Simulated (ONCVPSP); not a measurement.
# Li: generating and testing an ONCV potential

Do these settings give a usable potential? It is generated, then checked for transferability, scattering, ghosts and hardness.

Method: ONCVPSP 4.0.1.1 (patched build), PBEsol, scalar-relativistic.

**1. The design**

The settings as typed:

- element: lithium (Li, Z = 3)
- type: optimised norm-conserving Vanderbilt (ONCV)
- frozen core: none
- valence charge: 3
- reference configuration: 1s2 2s1
- partial waves: 1s+2s: rc 1.02 bohr, ncon 4, nbas 8, qcut 9.4 1/bohr, 2 projectors; p scattering state at 0.02 Ha: rc 1.06 bohr, ncon 4, nbas 8, qcut 6.3 1/bohr, 2 projectors, debl 1.3 Ha
- local potential: polynomial inside 0.86 bohr (lpopt 3, dvloc0 6 Ha)
- core correction: not asked for

The outer shells as boxes (Hund's rule for the drawing; the calculation is spin-unpolarised):

```
1s [↑↓]
2s [↑ ]
```

An earlier all-electron run gives the scale for the radii.

All-electron outer shells of the reference configuration (PBEsol, scalar-relativistic, ld1.x):

```csv
shell,level (eV),outermost node (bohr),outermost maximum (bohr)
1s,-51.37,–,0.36
2s,-2.82,0.84,3.16
2p,-1.06,–,3.91
```

**2. Generation**

File Li.dat:

```
# ATOM AND REFERENCE CONFIGURATION
# atsym  z   nc   nv     iexc    psfile
  Li 3.00    0    2  -116133      upf
#
#   n    l    f
    1    0    2.00
    2    0    1.00
#
# PSEUDOPOTENTIAL AND OPTIMIZATION
# lmax
    1
#
#   l,   rc,      ep,       ncon, nbas, qcut
    0    1.02    0.00    4    8    9.40
    1    1.06    0.02    4    8    6.30
#
# LOCAL POTENTIAL
# lloc, lpopt,  rc(5),   dvloc0
    4    3    0.86    6.00
#
# VANDERBILT-KLEINMAN-BYLANDER PROJECTORs
# l, nproj, debl
    0    2    2.00
    1    2    1.30
#
# MODEL CORE CHARGE
# icmod, fcfact, rcfact
    0    0.00    0.00
#
# LOG DERIVATIVE ANALYSIS
# epsh1, epsh2, depsh
   -3.00    5.00    0.02
#
# OUTPUT GRID
# rlmax, drl
    6.00    0.01
#
# TEST CONFIGURATIONS
# ncnf
    4
# nvcnf
#   n    l    f
    2
    1    0    2.00
    2    0    0.00
#
    2
    1    0    2.00
    2    0    0.50
#
    3
    1    0    2.00
    2    0    0.00
    2    1    1.00
#
    2
    1    0    1.00
    2    0    1.00
#
```

Command:

```bash
oncvpsp.x < Li.dat > Li.out
```

What the program wrote to Li.out (without the consistency checks and plot data):

```text
ONCVPSP  (Optimized Norm-Conservinng Vanderbilt PSeudopotential)
scalar-relativistic version 4.0.1.1, modified

#   n    l    f        energy (Ha)
    1    0    2.00    -1.8879180E+00
    2    0    1.00    -1.0370434E-01

Reference configufation results
  iterations    20
  all-electron total energy (Ha)   -7.38781492D+00

Begin loop to  construct optimized pseudo wave functions
and semi-local pseudopoentials for all angular momenta

Calculating optimized projector #   1

 for l=   0

    Fraction of norm inside rc  0.886899
    Optimizing pswf for qcut=   9.40 a_B^-1,  ecut=  44.13 Ha
    Residual kinetic energy error=  2.64D-04 Ha

    Energy error per electron        Cutoff
         Ha          eV             Ha
         0.01000     0.27211       30.54
         0.00100     0.02721       38.96
         0.00010     0.00272       85.72
         0.00001     0.00027      170.14

Calculating optimized projector #   2

 for l=   0

    Fraction of norm inside rc  0.014749
    Optimizing pswf for qcut=   9.40 a_B^-1,  ecut=  44.13 Ha
    Residual kinetic energy error=  1.85D-05 Ha

    Energy error per electron        Cutoff
         Ha          eV             Ha
         0.01000     0.27211       15.74
         0.00100     0.02721       28.57
         0.00010     0.00272       38.17
         0.00001     0.00027       47.26

   Wellstate for l =  1  n =  2
     eigenvalue =   0.0200
     asymptotic potential =   0.5200
     half-point radius =  7.5349

   Wellstate for l =  1  n =  3
     eigenvalue =   1.3200
     asymptotic potential =   1.8200
     half-point radius =  3.1836

Calculating optimized projector #   1

 for l=   1

    Fraction of norm inside rc  0.020580
    Optimizing pswf for qcut=   6.30 a_B^-1,  ecut=  19.81 Ha
    Residual kinetic energy error=  6.61D-05 Ha

    Energy error per electron        Cutoff
         Ha          eV             Ha
         0.01000     0.27211        2.55
         0.00100     0.02721        8.40
         0.00010     0.00272       17.76
         0.00001     0.00027       51.98

Calculating optimized projector #   2

 for l=   1

    Fraction of norm inside rc  0.116553
    Optimizing pswf for qcut=   6.30 a_B^-1,  ecut=  19.81 Ha
    Residual kinetic energy error=  6.33D-04 Ha

    Energy error per electron        Cutoff
         Ha          eV             Ha
         0.01000     0.27211        9.31
         0.00100     0.02721       18.12
         0.00010     0.00272       28.01
         0.00001     0.00027      144.95

Construct Vanderbilt / Kleinmman-Bylander projectors

B matrix Hermiticity error, ll=   0
   1   2    3.3722E-05

  Orthonormal projector coefficients -1.1809E+01 -4.0286E+00

B matrix Hermiticity error, ll=   1
   1   2    6.7819E-06

  Orthonormal projector coefficients -1.4932E+01 -3.3686E+00

Pseudoatom total energy   -7.226743

Diagnostic tests using Vanderbilt-Kleinman-Bylander pseudopotentials
  1 or more projectors used as specified by nproj input data

   l    rcore       rmatch      e in        delta e   norm test  slope test

   0   1.0209865   1.0519859  -1.8879180  -0.0000008   1.0000593   1.0000581
   0   1.0209865   1.0519859  -0.1037043   0.0000008   1.0000221   1.0000203

   1   1.0646476   1.0969726   0.0200000   0.0000045   1.0000412   1.0000412
   1   1.0646476   1.0969726   1.3200000   0.0000153   1.0000617   1.0000618

 Testing for bound ghosts
   n   l    E NL Schr. Eq   E Basis Diag.   E Cutoff

   1   0       -1.887919       -1.887342    251.82
   2   0       -0.103704        0.483412    251.82

   2   1       -0.038790        0.410293    264.33

 Testing for highly-localized positive-energy ghosts
       l    <radius>/rc     E Basis Diag.   E Cutoff

Test configuration 0

   n   l     f        eae           eps        diff
   1   0  2.0000   -1.88791799   -1.88791883   -8.40D-07
   2   0  1.0000   -0.10370434   -0.10370351    8.35D-07

    Total energies and differences
      AE_ref= -7.38781492D+00  AE_tst= -7.38781492D+00  dif=  0.00D+00
      PS_ref= -7.22674255D+00  PS_tst= -7.22674255D+00  dif= -3.64D-14
      PSP excitation error=  3.64D-14

Test configuration 1

   n   l     f        eae           eps        diff
   1   0  2.0000   -2.19924438   -2.19834348    9.01D-04

    Total energies and differences
      AE_ref= -7.38781492D+00  AE_tst= -7.19720711D+00  dif=  1.91D-01
      PS_ref= -7.22674255D+00  PS_tst= -7.03614564D+00  dif=  1.91D-01
      PSP excitation error=  1.09D-05

Test configuration 2

   n   l     f        eae           eps        diff
   1   0  2.0000   -2.03020864   -2.02987012    3.39D-04
   2   0  0.5000   -0.19286282   -0.19285374    9.08D-06

    Total energies and differences
      AE_ref= -7.38781492D+00  AE_tst= -7.31383449D+00  dif=  7.40D-02
      PS_ref= -7.22674255D+00  PS_tst= -7.15276387D+00  dif=  7.40D-02
      PSP excitation error=  1.75D-06

Test configuration 3

   n   l     f        eae           eps        diff
   1   0  2.0000   -1.94492385   -1.94380921    1.11D-03
   2   1  1.0000   -0.05651817   -0.05651806    1.03D-07

    Total energies and differences
      AE_ref= -7.38781492D+00  AE_tst= -7.32309430D+00  dif=  6.47D-02
      PS_ref= -7.22674255D+00  PS_tst= -7.16203585D+00  dif=  6.47D-02
      PSP excitation error=  1.39D-05

Test configuration 4

   n   l     f        eae           eps        diff
   1   0  1.0000   -3.13084298   -3.06514269    6.57D-02
   2   0  1.0000   -0.45163601   -0.44902085    2.62D-03

    Total energies and differences
      AE_ref= -7.38781492D+00  AE_tst= -4.89706213D+00  dif=  2.49D+00
      PS_ref= -7.22674255D+00  PS_tst= -4.76439005D+00  dif=  2.46D+00
      PSP excitation error=  2.84D-02
```

It took 4 s on 1 thread of Neoverse-N1, shared host.

Partial waves on a coarse radial grid (AE all-electron, PS pseudo):

```csv
r (bohr),1s AE,1s PS
0.053,0.4174,0.2539
0.106,0.7136,0.4958
0.159,0.9166,0.7143
0.212,1.0488,0.9002
0.265,1.1275,1.0465
0.318,1.1662,1.1504
0.371,1.1752,1.2119
0.424,1.1621,1.2346
0.477,1.1333,1.2242
0.530,1.0934,1.1875
0.583,1.0458,1.1313
0.636,0.9935,1.0626
0.689,0.9384,0.9879
0.742,0.8821,0.9128
0.795,0.8258,0.8417
0.848,0.7705,0.7768
0.901,0.7168,0.7184
0.954,0.6651,0.6652
1.007,0.6157,0.6157
1.060,0.5689,0.5689
1.113,0.5248,0.5248
1.166,0.4833,0.4833
1.219,0.4445,0.4445
1.272,0.4084,0.4083
1.325,0.3747,0.3747
1.378,0.3434,0.3434
```

**3. The configuration tests of the same run**

Excitation and ionisation energies from 1s2 2s1, with the error of the potential.

```tsv
valence configuration	charge	ΔE all-electron (eV)	error AE − PS (meV)
1s2 2s0	+1	5.187	+0.3
1s2 2s0.5	+0.5	2.013	0.0
1s2 2s0 2p1	0	1.761	+0.4
1s1 2s1	+1	67.777	+773
```

**4. Scattering by logarithmic derivatives**

Taken from the files of the generation run. The phase is arctan(r·R′/R) of the radial function R, unwrapped, with energies in Ha. A pole is an energy at which the radial function vanishes at the test radius. The pseudo phase is shifted by a multiple of π to meet the all-electron one at the reference energy. Levels narrower than the energy grid can be missing from the poles. The last column is the largest difference on the grid between −0.5 and +0.5 Ha.

| channel | radius (bohr) | reference (Ha) | poles AE | poles PS | window around the reference with phases within 0.05 rad (Ha) | largest difference near zero (rad) |
| --- | --- | --- | --- | --- | --- | --- |
| s | 1.03 | -0.10 | -1.07 | -1.07 | the whole range | 0.000 |
| p | 1.08 | 0.02 | none | none | the whole range | 0.000 |

Phases (rad) along the scan:

```csv
E (Ha),p AE,p PS,s AE,s PS
-2.98,1.025,1.025,0.109,0.109
-2.54,0.971,0.971,-0.499,-0.499
-2.10,0.902,0.902,-1.024,-1.024
-1.66,0.814,0.814,-1.336,-1.336
-1.22,0.696,0.696,-1.523,-1.523
-0.78,0.538,0.538,-1.653,-1.653
-0.34,0.325,0.325,-1.756,-1.756
0.10,0.052,0.052,-1.851,-1.851
0.54,-0.258,-0.258,-1.946,-1.946
0.98,-0.554,-0.554,-2.053,-2.053
1.42,-0.796,-0.796,-2.183,-2.183
1.86,-0.980,-0.980,-2.352,-2.351
2.30,-1.117,-1.117,-2.577,-2.575
2.74,-1.221,-1.221,-2.873,-2.869
3.18,-1.301,-1.301,-3.217,-3.211
3.62,-1.366,-1.366,-3.549,-3.541
4.06,-1.419,-1.419,-3.814,-3.806
4.50,-1.465,-1.465,-4.010,-4.002
4.94,-1.505,-1.505,-4.151,-4.144
```

**5. Convergence and ghost test**

From the same output: the cutoffs (Ha) at which the residual kinetic energy of the hardest occupied pseudo-wave falls to 1 and 0.1 mHa per electron are 39 Ha and 86 Ha.

The program's own ghost test: no bound ghost flagged; no localised positive-energy state flagged.

Cutoff (Ha) at which the first wave of each channel reaches a given error (Ha per electron):

```csv
error,s,p
1.0e-02,30.5,2.6
3.2e-03,35.0,5.2
1.0e-03,39.0,8.4
3.2e-04,43.8,12.6
1.0e-04,85.7,17.8
3.2e-05,152.1,24.0
1.0e-05,170.1,52.0
```

**6. Outcome**

| quantity | value |
| --- | --- |
| cutoffs for 1 and 0.1 mHa per electron, occupied waves | 39 Ha and 86 Ha |
| bound ghosts | none found |
| GHOST(+) flags | none at low energy |
| largest test error (AE − PS) | +773 meV, for 1s1 2s1 |
| largest phase difference near zero energy, channels read | 0.000 rad |

In words: By total energies transferability is poor: the largest error is 773 meV on 67.8 eV, for 1s1 2s1. That test lies far up in energy; among those under 40 eV, nearer to bonding, the largest error is 0.4 meV. It counts as hard, with 39 Ha needed at the looser tolerance. At the looser tolerance the 1s wave is the slowest; 2s needs 29 Ha. The program's ghost test flags no bound state. Near zero energy the phases of the channels with partial waves agree within 0.001 rad.
